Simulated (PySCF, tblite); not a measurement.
# C6H8F+: Lewis adducts

Aim: compute the Lewis adducts of C6H8F+ (`C#C[C+](C)CCF`).

Programs: tblite 0.8.0 and PySCF 2.14.0, with routines of our own; each step states its level. All values are computed. Atoms count from 0.

## Step 1: The starting structure

15 atoms, charge 1, multiplicity 1; geometry from: start built from the parent or by distance geometry.

## Step 2: Optimising the geometry with GFN2-xTB

Job settings and geometry (Å):

```
{"job": {"kind": "relax", "xc": "GFN2-xTB", "basis": "xTB"}, "charge": 1, "multiplicity": 1}
C     -2.643500     0.708800    -1.094600
C     -1.654700     0.543300    -0.499400
C     -0.421400     0.312300     0.253200
C     -0.473200    -0.199500     1.627000
C      0.897300     0.555400    -0.383200
C      1.577400    -0.732800    -0.825300
F      2.012400    -1.396900     0.277900
H     -3.552000     0.883900    -1.625000
H     -1.468200    -0.163100     2.073700
H     -0.166300    -1.264700     1.670700
H      0.191200     0.357800     2.288000
H      1.533600     1.098800     0.306400
H      0.761900     1.200400    -1.260200
H      0.932100    -1.391600    -1.393900
H      2.464500    -0.496200    -1.423100
```

Launch:

```
$ OMP_NUM_THREADS=1 python redox_run.py task.json out
```

This one command runs all jobs of the session in turn.

What it wrote:

```text
step      E/eV     max force
  0    -573.95695    7.875
  1    -573.33280   12.534
  2    -574.20543    2.247
  3    -574.24304    1.178
  4    -574.25901    0.622
  5    -574.28582    0.301
  6    -574.29018    0.233
  7    -574.29535    0.122
  8    -574.29669    0.114
  9    -574.29954    0.148
 10    -574.30165    0.146
 11    -574.30337    0.090
 12    -574.30460    0.098
 13    -574.30623    0.118
 14    -574.30846    0.145
 15    -574.31104    0.145
 16    -574.31323    0.110
 17    -574.31500    0.122
 18    -574.31671    0.097
 19    -574.31830    0.104
 20    -574.31944    0.071
 21    -574.32025    0.069
 22    -574.32105    0.072
 23    -574.32203    0.086
 24    -574.32301    0.081
 25    -574.32371    0.059
 26    -574.32415    0.056
 27    -574.32449    0.047
 28    -574.32482    0.044
 29    -574.32515    0.051
 30    -574.32553    0.058
 31    -574.32601    0.065
 32    -574.32653    0.054
 33    -574.32695    0.053
 34    -574.32726    0.055
 35    -574.32758    0.055
 36    -574.32800    0.059
 37    -574.32845    0.051
 38    -574.32885    0.047
 39    -574.32922    0.055
 40    -574.32968    0.072
 41    -574.33037    0.081
 42    -574.33132    0.085
 43    -574.33243    0.089
 44    -574.33344    0.075
 45    -574.33423    0.057
 46    -574.33487    0.084
 47    -574.33531    0.064
 48    -574.33581    0.066
 49    -574.33613    0.038
 50    -574.33640    0.034
 51    -574.33652    0.034
 52    -574.33672    0.029
 53    -574.33688    0.031
 54    -574.33706    0.030
 55    -574.33723    0.038
 56    -574.33744    0.041
 57    -574.33773    0.046
 58    -574.33813    0.046
 59    -574.33860    0.055
 60    -574.33906    0.056
 61    -574.33949    0.045
 62    -574.33988    0.040
 63    -574.34021    0.037
 64    -574.34046    0.037
 65    -574.34066    0.034
 66    -574.34084    0.028
 67    -574.34098    0.022
 68    -574.34107    0.025
 69    -574.34116    0.031
 70    -574.34128    0.038
 71    -574.34150    0.040
 72    -574.34171    0.032
 73    -574.34183    0.018
 74    -574.34186    0.016
 75    -574.34189    0.016
 76    -574.34193    0.017
 77    -574.34197    0.017
 78    -574.34200    0.011
 79    -574.34202    0.010
```

Along the way: (not every step is listed) (the energy doesn't fall at every step)

```csv
step,energy from step 0 (eV),largest force (eV/Å)
0,0.0000,7.8752
1,0.6241,12.5336
2,-0.2485,2.2467
3,-0.2861,1.1783
4,-0.3021,0.6218
5,-0.3289,0.3007
6,-0.3332,0.2334
7,-0.3384,0.1224
8,-0.3397,0.1139
14,-0.3515,0.1449
20,-0.3625,0.0708
26,-0.3672,0.0564
32,-0.3696,0.0539
38,-0.3719,0.0473
44,-0.3765,0.0748
50,-0.3795,0.0339
56,-0.3805,0.0414
62,-0.3829,0.0398
68,-0.3841,0.0252
74,-0.3849,0.0157
75,-0.3849,0.0163
76,-0.3850,0.0166
77,-0.3850,0.0166
78,-0.3850,0.0114
79,-0.3851,0.0099
```

Distances of close pairs at the start and the end, largest changes first:

```csv
bond,before (Å),after (Å),change (Å)
C1–C2,1.463,1.383,-0.081
C0–C1,1.166,1.212,+0.046
C4–C5,1.522,1.560,+0.037
C2–C3,1.467,1.443,-0.024
C2–C4,1.484,1.467,-0.017
C5–H13,1.083,1.094,+0.010
C0–H7,1.066,1.056,-0.010
C4–H11,1.084,1.092,+0.007
```

The final coordinates are the input of the step that follows.

## Step 3: Harmonic vibrations with GFN2-xTB

Job settings and geometry (Å):

```
{"job": {"kind": "ir", "xc": "GFN2-xTB", "basis": "xTB"}, "charge": 1, "multiplicity": 1}
C     -2.549039     0.570846    -1.111005
C     -1.531678     0.462925    -0.461299
C     -0.383844     0.360239     0.302430
C     -0.463032    -0.106549     1.665137
C      0.919115     0.618329    -0.321140
C      1.442079    -0.731982    -0.900339
F      1.611161    -1.615094     0.117036
H     -3.436945     0.664002    -1.675477
H     -1.476146    -0.303434     2.005886
H      0.148053    -1.022081     1.742739
H      0.050303     0.578731     2.347993
H      1.652263     0.958273     0.412659
H      0.851911     1.316766    -1.155484
H      0.738692    -1.170836    -1.613789
H      2.418280    -0.564155    -1.363242
```

What it wrote:

```text
mode    cm-1     km/mol
  1      50.8      2.90
  2     119.3     11.20
  3     144.3     20.05
  4     171.4      8.59
  5     192.4      8.12
  6     268.3      0.25
  7     348.1      1.21
  8     426.3      2.23
  9     496.1      1.04
 10     574.8      9.36
 11     682.7     33.75
 12     698.2      6.01
 13     788.1      4.28
 14     850.7     10.52
 15     905.9     16.47
 16     929.4      3.69
 17     981.2     53.82
 18     996.5     76.35
 19    1046.4     58.48
 20    1135.9     70.31
 21    1180.8     47.09
 22    1234.0     60.69
 23    1258.1    212.60
 24    1271.7    176.63
 25    1306.7     19.47
 26    1330.8     35.36
 27    1349.5     25.71
 28    1419.0      5.54
 29    1432.8     51.50
 30    1444.8     27.00
 31    2171.5    314.71
 32    2859.3     83.87
 33    2960.0     51.80
 34    2968.4      9.98
 35    2970.8      4.61
 36    3000.9      3.54
 37    3018.6      2.07
 38    3068.8      4.72
 39    3317.7    125.55
ZPE 307.269  H(298)-E 331.871  G(298)-E 222.009 kJ/mol  S 368.48 J/(mol K)
```

Which atoms move in the most intense modes:

```csv
cm⁻¹,km/mol,atoms
996,76.3,"C4 21 %, C5 19 %, H11 15 %, H13 15 %"
1136,70.3,"H12 25 %, H11 23 %, C5 23 %, H13 13 %"
1234,60.7,"H11 45 %, H12 19 %, C4 15 %, H13 13 %"
1258,212.6,"C2 20 %, H9 17 %, H10 16 %, H13 13 %"
1272,176.6,"H10 20 %, H13 20 %, H9 20 %, H14 11 %"
2172,314.7,"C1 60 %, C0 30 %"
2859,83.9,H9 87 %
3318,125.5,"H7 86 %, C0 13 %"
```

## Step 4: Optimising the geometry at PBE0-D3(BJ)/def2-SVP

Settings changed since step 3:

```diff
@@ -1,2 +1,2 @@
-{"job": {"kind": "ir", "xc": "GFN2-xTB", "basis": "xTB"}, "charge": 1, "multiplicity": 1}
+{"job": {"xc": "PBE0", "basis": "def2-SVP", "d3": "d3bj", "grid": 1, "kind": "geom"}, "charge": 1, "multiplicity": 1}
 C     -2.549039     0.570846    -1.111005
```

What it wrote:

```text
step   0  E = -332.29485270  max force = 0.017634
step   1  E = -332.29680262  max force = 0.002790
step   2  E = -332.29684493  max force = 0.000371
step   3  E = -332.29685122  max force = 0.000878
step   4  E = -332.29689233  max force = 0.002004
step   5  E = -332.29691480  max force = 0.000998
step   6  E = -332.29693978  max force = 0.000293
step   7  E = -332.29695013  max force = 0.000492
step   8  E = -332.29696656  max force = 0.000585
step   9  E = -332.29693374  max force = 0.001028
step  10  E = -332.29695746  max force = 0.000309
step  11  E = -332.29695918  max force = 0.000521
step  12  E = -332.29696342  max force = 0.000120
step  13  E = -332.29696363  max force = 0.000058
optimisation converged
```

Wall time 98 s (1 thread of Arm Neoverse V1, shared host); peak memory 0.61 GiB.

Relaxation path:

```csv
step,energy from step 0 (eV),largest force component (eV/Å)
0,0.0000,0.9068
1,-0.0531,0.1435
2,-0.0542,0.0191
3,-0.0544,0.0451
4,-0.0555,0.1030
5,-0.0561,0.0513
6,-0.0568,0.0151
7,-0.0571,0.0253
8,-0.0575,0.0301
9,-0.0566,0.0529
10,-0.0573,0.0159
11,-0.0573,0.0268
12,-0.0574,0.0062
13,-0.0574,0.0030
```

Distances of close pairs at the start and the end, largest changes first:

```csv
bond,before (Å),after (Å),change (Å)
C0–H7,1.056,1.082,+0.026
C2–C3,1.443,1.458,+0.016
C3–H9,1.103,1.115,+0.012
C0–C1,1.212,1.222,+0.010
C3–H10,1.095,1.105,+0.010
C4–H12,1.090,1.099,+0.009
C4–H11,1.092,1.101,+0.009
C5–H14,1.093,1.101,+0.008
```

The end geometry:

```xyz
15
C6H8F
C    -2.35368    0.62103   -1.53681
C    -1.40560    0.55917   -0.76806
C    -0.32899    0.50987    0.10426
C    -0.54011    0.59711    1.54442
C     1.01900    0.24907   -0.42862
C     1.31604   -1.27606   -0.37184
F     1.27148   -1.70634    0.91547
H    -3.19582    0.67592   -2.21465
H    -1.57411    0.79177    1.84642
H    -0.18482   -0.38185    1.94310
H     0.16484    1.32044    1.99195
H     1.77770    0.75493    0.18765
H     1.10701    0.56260   -1.47874
H     0.58969   -1.84356   -0.97440
H     2.32981   -1.42068   -0.77728
```

```csv
at the end point,value
point group (found at 0.08 Å tolerance),C1
"rotational constants (GHz, main isotopes)","4.414, 1.676, 1.438"
```

## Step 5: Optimising the geometry with GFN2-xTB

This step treats CO, `[C-]#[O+]`.

Job settings and geometry (Å):

```
{"job": {"kind": "relax", "xc": "GFN2-xTB", "basis": "xTB"}, "charge": 0, "multiplicity": 1}
C      0.575300    -0.006100    -0.005300
O     -0.569800     0.008700    -0.023000
```

What it wrote:

```text
step      E/eV     max force
  0    -166.56467    2.104
  1    -166.46164    6.113
  2    -166.58361    0.322
  3    -166.58402    0.046
  4    -166.58403    0.000
```

Relaxation path: (the energy doesn't fall at every step)

```csv
step,energy from step 0 (eV),largest force (eV/Å)
0,0.0000,2.1044
1,0.1030,6.1132
2,-0.0189,0.3221
3,-0.0194,0.0460
4,-0.0194,0.0000
```

The bond:

```csv
bond,before (Å),after (Å),change (Å)
C0–O1,1.145,1.127,-0.018
```

The end geometry stands in the next job.

## Step 6: Infrared spectrum with GFN2-xTB

Job settings and geometry (Å):

```
{"job": {"kind": "ir", "xc": "GFN2-xTB", "basis": "xTB"}, "charge": 0, "multiplicity": 1}
C      0.566301    -0.006001    -0.005421
O     -0.560788     0.008538    -0.022876
```

What it wrote:

```text
mode    cm-1     km/mol
  1    2223.2     26.97
ZPE 13.298  H(298)-E 21.974  G(298)-E -36.937 kJ/mol  S 197.59 J/(mol K)
```

Which atoms move in the most intense modes:

```csv
cm⁻¹,km/mol,atoms
2223,27.0,"C0 57 %, O1 43 %"
```

## Step 7: Geometry optimisation at PBE0-D3(BJ)/def2-SVP

This step treats CO, `[C-]#[O+]`.

Job settings and geometry (Å):

```
{"job": {"xc": "PBE0", "basis": "def2-SVP", "d3": "d3bj", "grid": 1, "kind": "geom"}, "charge": 0, "multiplicity": 1}
C      0.566301    -0.006001    -0.005421
O     -0.560788     0.008538    -0.022876
```

What it wrote:

```text
step   0  E = -113.09639497  max force = 0.001937
step   1  E = -113.09639632  max force = 0.000106
optimisation converged
```

It took 0.31 s on 1 thread of Arm Neoverse V1, shared host.

The steps of the relaxation:

```csv
step,energy from step 0 (eV),largest force component (eV/Å)
0,0.0000,0.0996
1,0.0000,0.0055
```

The bond:

```csv
bond,before (Å),after (Å),change (Å)
C0–O1,1.127,1.128,+0.001
```

Where it ended (Å):

```
C     0.5667   -0.0059   -0.0055
O    -0.5612    0.0085   -0.0228
```

```csv
at the end point,value
point group (found at 0.08 Å tolerance),Cinfv
"rotational constants (GHz, main isotopes)","57.919, 57.919"
dipole moment (D),0.21
```

## Step 8: Single point (C6H8F+): wB97X-D3(BJ)/ma-def2-SVP

Geometry: PBE0-D3(BJ)/def2-SVP.

Job settings and geometry (Å):

```
{"job": {"kind": "sp", "xc": "wB97X", "basis": "ma-def2-SVP", "d3": "d3bj", "grid": 2}, "charge": 1, "multiplicity": 1}
C     -2.353680     0.621034    -1.536811
C     -1.405598     0.559167    -0.768062
C     -0.328992     0.509869     0.104263
C     -0.540113     0.597115     1.544422
C      1.019000     0.249071    -0.428620
C      1.316036    -1.276059    -0.371842
F      1.271476    -1.706344     0.915468
H     -3.195823     0.675917    -2.214648
H     -1.574111     0.791766     1.846424
H     -0.184823    -0.381848     1.943102
H      0.164842     1.320437     1.991947
H      1.777702     0.754934     0.187655
H      1.107013     0.562599    -1.478737
H      0.589692    -1.843558    -0.974399
H      2.329815    -1.420678    -0.777281
```

What it wrote:

```text
coarse grid: 12568 points
cycle   1  E = -332.6566449162  dE =  1.358e+00  |g| = 6.243e-01  |ddm| = 5.290e+00
cycle   2  E = -332.6835550410  dE = -2.691e-02  |g| = 6.099e-01  |ddm| = 1.882e+00
cycle   3  E = -332.7534354319  dE = -6.988e-02  |g| = 9.129e-02  |ddm| = 7.685e-01
cycle   4  E = -332.7550085206  dE = -1.573e-03  |g| = 4.371e-02  |ddm| = 2.517e-01
cycle   5  E = -332.7554753005  dE = -4.668e-04  |g| = 1.455e-02  |ddm| = 7.386e-02
cycle   6  E = -332.7555316385  dE = -5.634e-05  |g| = 3.642e-03  |ddm| = 2.386e-02
cycle   7  E = -332.7555383841  dE = -6.746e-06  |g| = 1.344e-03  |ddm| = 9.677e-03
final grid: 121832 points
cycle   8  E = -332.7993528572  dE = -2.123e-05  |g| = 3.077e-03  |ddm| = 5.199e-02
cycle   9  E = -332.7993541308  dE = -1.274e-06  |g| = 2.705e-03  |ddm| = 8.693e-03
cycle  10  E = -332.7993554014  dE = -1.271e-06  |g| = 4.648e-04  |ddm| = 2.765e-03
cycle  11  E = -332.7993555433  dE = -1.419e-07  |g| = 2.665e-04  |ddm| = 1.197e-03
cycle  12  E = -332.7993556054  dE = -6.212e-08  |g| = 1.334e-04  |ddm| = 7.462e-04
cycle  13  E = -332.7993556222  dE = -1.674e-08  |g| = 6.730e-05  |ddm| = 4.107e-04
cycle  14  E = -332.7993556271  dE = -4.900e-09  |g| = 1.906e-05  |ddm| = 2.811e-04
converged SCF energy = -332.7993556271
```

Run time: 8.7 s. Hardware: 1 thread of Arm Neoverse V1, shared host; peak memory 0.91 GiB.

## Step 9: Geometry optimisation with GFN2-xTB

This step treats C6H9F, `C#C[C@@H](C)CCF`.

Job settings and geometry (Å):

```
{"job": {"kind": "relax", "xc": "GFN2-xTB", "basis": "xTB"}, "charge": 0, "multiplicity": 1}
C     -2.337400     0.614900    -1.542100
C     -1.416300     0.567800    -0.791100
C     -0.311500     0.502300     0.107500
C     -0.542600     0.611700     1.523800
C      1.015800     0.245200    -0.417300
C      1.305000    -1.277800    -0.380600
F      1.271900    -1.700500     0.904500
H     -3.184400     0.684900    -2.209600
H     -1.565100     0.784900     1.845200
H     -0.194200    -0.384500     1.948400
H      0.157900     1.316500     1.985100
H      1.769200     0.748200     0.187500
H      1.095800     0.564900    -1.462100
H      0.597100    -1.845500    -0.983300
H      2.322300    -1.403800    -0.776800
H     -0.347400     1.614200     0.118400
```

What it wrote:

```text
step      E/eV     max force
  0    -599.42735    5.809
  1    -600.19369    4.389
  2    -600.13680   11.026
  3    -600.71423    1.872
  4    -600.86252    0.870
  5    -600.93514    0.826
  6    -600.95979    0.575
  7    -601.00187    0.770
  8    -601.02976    0.826
  9    -601.05675    0.499
 10    -601.07611    0.445
 11    -601.09602    0.635
 12    -601.11243    0.566
 13    -601.12742    0.363
 14    -601.14307    0.308
 15    -601.16258    0.500
 16    -601.18487    0.418
 17    -601.20610    0.361
 18    -601.22339    0.426
 19    -601.23895    0.566
 20    -601.25360    0.385
 21    -601.26479    0.246
 22    -601.27346    0.283
 23    -601.27981    0.203
 24    -601.28415    0.377
 25    -601.28898    0.177
 26    -601.29464    0.414
 27    -601.29917    0.377
 28    -601.30501    0.176
 29    -601.30926    0.228
 30    -601.31275    0.363
 31    -601.31639    0.356
 32    -601.31965    0.190
 33    -601.32211    0.132
 34    -601.32437    0.217
 35    -601.32681    0.298
 36    -601.32932    0.251
 37    -601.33182    0.116
 38    -601.33410    0.131
 39    -601.33623    0.151
 40    -601.33838    0.165
 41    -601.34053    0.110
 42    -601.34234    0.102
 43    -601.34351    0.120
 44    -601.34428    0.103
 45    -601.34492    0.085
 46    -601.34563    0.050
 47    -601.34605    0.038
 48    -601.34631    0.044
 49    -601.34653    0.043
 50    -601.34679    0.037
 51    -601.34704    0.025
 52    -601.34723    0.032
 53    -601.34735    0.034
 54    -601.34745    0.032
 55    -601.34756    0.028
 56    -601.34770    0.027
 57    -601.34784    0.030
 58    -601.34798    0.033
 59    -601.34812    0.034
 60    -601.34831    0.033
 61    -601.34854    0.040
 62    -601.34876    0.036
 63    -601.34889    0.023
 64    -601.34895    0.022
 65    -601.34899    0.018
 66    -601.34903    0.015
 67    -601.34906    0.009
```

Step by step: (not every step is listed) (the energy doesn't fall at every step)

```csv
step,energy from step 0 (eV),largest force (eV/Å)
0,0.0000,5.8093
1,-0.7663,4.3891
2,-0.7094,11.0260
3,-1.2869,1.8721
4,-1.4352,0.8696
5,-1.5078,0.8260
6,-1.5324,0.5748
7,-1.5745,0.7703
8,-1.6024,0.8256
13,-1.7001,0.3632
18,-1.7960,0.4261
23,-1.8525,0.2034
28,-1.8777,0.1765
33,-1.8948,0.1323
38,-1.9067,0.1311
43,-1.9162,0.1196
48,-1.9190,0.0436
53,-1.9200,0.0341
58,-1.9206,0.0330
62,-1.9214,0.0360
63,-1.9215,0.0231
64,-1.9216,0.0222
65,-1.9216,0.0177
66,-1.9217,0.0153
67,-1.9217,0.0088
```

Close pairs (by a distance rule), those that changed most:

```csv
bond,before (Å),after (Å),change (Å)
C2–C3,1.439,1.530,+0.091
C2–C4,1.450,1.539,+0.089
C3–H9,1.138,1.086,-0.051
C0–H7,1.081,1.049,-0.032
C1–C2,1.426,1.453,+0.028
C4–C5,1.551,1.524,-0.027
C5–F6,1.353,1.376,+0.023
C2–H15,1.113,1.098,-0.015
```

The next job starts from the end point, and lists it.

## Step 10: Infrared spectrum with GFN2-xTB

Job settings and geometry (Å):

```
{"job": {"kind": "ir", "xc": "GFN2-xTB", "basis": "xTB"}, "charge": 0, "multiplicity": 1}
C     -2.190858     0.234803    -1.505131
C     -1.301573     0.577322    -0.781339
C     -0.220015     0.968842     0.107080
C     -0.548893     0.568685     1.547233
C      1.109235     0.366186    -0.381885
C      1.117347    -1.156719    -0.424772
F      1.371146    -1.690062     0.818118
H     -2.974279    -0.050625    -2.141743
H     -1.470708     1.049132     1.867416
H     -0.676899    -0.506781     1.631398
H      0.254941     0.874465     2.212838
H      1.918382     0.697991     0.272062
H      1.310639     0.729692    -1.391652
H      0.151078    -1.554586    -0.751522
H      1.913084    -1.526513    -1.079895
H     -0.126405     2.061760     0.059226
```

What it wrote:

```text
mode    cm-1     km/mol
  1      58.8      2.96
  2     111.4      5.28
  3     145.4      0.63
  4     184.4      0.86
  5     222.8      0.80
  6     288.1      1.34
  7     320.1      1.96
  8     422.0      3.99
  9     462.4      1.19
 10     567.4     15.29
 11     665.5     15.98
 12     672.4     12.67
 13     816.2      3.43
 14     864.4      6.36
 15     917.2      0.98
 16     997.1     34.64
 17    1004.4      0.20
 18    1035.4     30.95
 19    1090.6      7.82
 20    1120.6     24.81
 21    1146.8      6.62
 22    1194.6      6.40
 23    1242.4      5.04
 24    1280.7      0.74
 25    1307.7      2.84
 26    1327.8      4.85
 27    1349.7      4.53
 28    1413.1      2.90
 29    1446.9      1.14
 30    1456.4      1.36
 31    1491.1      4.26
 32    1502.8      3.91
 33    2291.6     10.35
 34    2899.2     43.10
 35    2943.9     30.91
 36    2952.8     18.67
 37    2986.0     37.94
 38    2992.9     31.28
 39    3038.8     38.91
 40    3041.2     32.92
 41    3061.8     15.79
 42    3395.6      2.56
ZPE 345.307  H(298)-E 369.819  G(298)-E 260.245 kJ/mol  S 367.51 J/(mol K)
```

The strongest bands and the atoms that carry them (share of the mass-weighted mode):

```csv
cm⁻¹,km/mol,atoms
997,34.6,"C5 19 %, H12 15 %, F6 12 %, C3 12 %"
1035,30.9,"C5 25 %, H8 16 %, H15 12 %, F6 12 %"
2899,43.1,H15 93 %
2944,30.9,"H14 73 %, H13 17 %"
2986,37.9,"H12 66 %, H11 24 %"
2993,31.3,"H11 67 %, H12 26 %"
3039,38.9,"H10 47 %, H8 44 %"
3041,32.9,"H8 47 %, H10 45 %"
```

## Step 11: Optimising the geometry at PBE0-D3(BJ)/def2-SVP

This step treats C6H9F, `C#C[C@@H](C)CCF`.

Settings changed since step 10:

```diff
@@ -1,2 +1,2 @@
-{"job": {"kind": "ir", "xc": "GFN2-xTB", "basis": "xTB"}, "charge": 0, "multiplicity": 1}
+{"job": {"xc": "PBE0", "basis": "def2-SVP", "d3": "d3bj", "grid": 1, "kind": "geom"}, "charge": 0, "multiplicity": 1}
 C     -2.190858     0.234803    -1.505131
```

What it wrote:

```text
step   0  E = -333.20418487  max force = 0.017825
step   1  E = -333.20679734  max force = 0.003007
step   2  E = -333.20698303  max force = 0.000843
step   3  E = -333.20707166  max force = 0.001618
step   4  E = -333.20708393  max force = 0.000449
optimisation converged
```

It took 40 s on 1 thread of Arm Neoverse V1, shared host; peak memory 0.59 GiB.

Step by step:

```csv
step,energy from step 0 (eV),largest force component (eV/Å)
0,0.0000,0.9166
1,-0.0711,0.1546
2,-0.0761,0.0433
3,-0.0786,0.0832
4,-0.0789,0.0231
```

Distances of close pairs at the start and the end, largest changes first:

```csv
bond,before (Å),after (Å),change (Å)
C0–H7,1.049,1.074,+0.025
C0–C1,1.197,1.212,+0.015
C4–C5,1.524,1.510,-0.014
C3–H10,1.088,1.100,+0.013
C3–H8,1.088,1.099,+0.012
C3–H9,1.086,1.097,+0.011
C4–H11,1.092,1.103,+0.011
C1–C2,1.453,1.464,+0.010
```

The next job starts from the end point, and lists it.

```csv
at the end point,value
point group (found at 0.08 Å tolerance),C1
"rotational constants (GHz, main isotopes)","3.670, 1.815, 1.571"
dipole moment (D),1.47
```

(Part 1 of 4 ends here.)
